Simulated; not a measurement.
Debugging an atomisation energy of CH₂S₂, SMILES S=CS (Python API).

`ch2s2.py`
```python
"""Atomisation energy of CH2S2 at the given geometry."""

from collections import Counter

import dft as az


def energy(molecule, charge=0, unpaired=0):
    calc = molecule.calculation().basis(gaussian="aug-cc-pVDZ").correlation("ccsd_t").stress()
    if charge:
        calc = calc.charge(charge)
    if unpaired:
        calc = calc.spin("collinear", total=unpaired)
    report = calc.run().report
    if report["published_state_doubts"]:
        print("  doubts:", report["published_state_doubts"])
    return report["free_energy_ev"]

system = (
    az.Crystal.molecule()
    .atom("S", (-1.4026, 0.4172, 0.8019))
    .atom("C", (-0.3699, -0.4504, -0.0968))
    .atom("S", (1.2303, 0.1142, -0.4401))
    .atom("H", (-0.5482, -1.4249, -0.515))
    .atom("H", (1.1403, 1.2704, 0.2086))
)

# unpaired electrons of the ground-state atoms
unpaired = {"S": 2, "C": 2, "H": 1}
counts = Counter(site.symbol for site in system.cartesian_sites)
atom_energy = {s: energy(az.Crystal.molecule().atom(s, (0, 0, 0)), 0, unpaired[s]) for s in counts}
whole = energy(system, 0, 0)
for s, e in atom_energy.items():
    print(f"{s:2s} x{counts[s]}  {e:14.5f} eV")
print(f"CH2S2: {whole:.5f} eV")
split = sum(counts[s] * e for s, e in atom_energy.items()) - whole
print(f"atomisation energy (no zero-point term): {23.060548 * split:.1f} kcal/mol, {split / sum(counts.values()):.3f} eV an atom")
```

Running `python ch2s2.py` prints:
```text
Traceback (most recent call last):
  File "ch2s2.py", line 31, in <module>
    atom_energy = {s: energy(az.Crystal.molecule().atom(s, (0, 0, 0)), 0, unpaired[s]) for s in counts}
                      ~~~~~~^^^^^^^^^^^^^^^^^^^^^^^^^^^^^^^^^^^^^^^^^^^^^^^^^^^^^^^^^^
  File "ch2s2.py", line 14, in energy
    report = calc.run().report
             ~~~~~~~~^^
  ...
dft.RefusalError: invalid value for `basis.gaussian`: such a run doesn't read output.stress; remove what it names
```
(Library frames cut from the traceback.)

What is wrong, and how is it mended?

The fault: a molecule has no stress. The change:

```diff
--- before
+++ after
@@ -8,3 +8,3 @@
 def energy(molecule, charge=0, unpaired=0):
-    calc = molecule.calculation().basis(gaussian="aug-cc-pVDZ").correlation("ccsd_t").stress()
+    calc = molecule.calculation().basis(gaussian="aug-cc-pVDZ").correlation("ccsd_t")
     if charge:
```

The mended script runs so:

`python ch2s2.py` gives:
```text
S  x2    -10819.53442 eV
C  x1     -1027.63434 eV
H  x2       -13.58758 eV
CH2S2: -22709.29638 eV
atomisation energy (no zero-point term): 355.5 kcal/mol, 3.084 eV an atom
```

Caveats:
- Total energies depend on the basis set; only differences at equal settings carry meaning.
- The geometry is a force-field or estimated start, not a minimum of this method, and the basis set is short of its limit. All parts are taken at fixed geometry, without zero-point energy.
- In double-zeta sets correlated atomisation energies come out some 10 to 15 % low.
- For Al to Cl the sets with a tight d function, cc-pV(X+d)Z, are usual.
- It ran for 5.6 s on 1 thread of Intel(R) Xeon(R) Processor @ 2.30GHz, with other jobs on the host, peak memory 0.43 GiB.
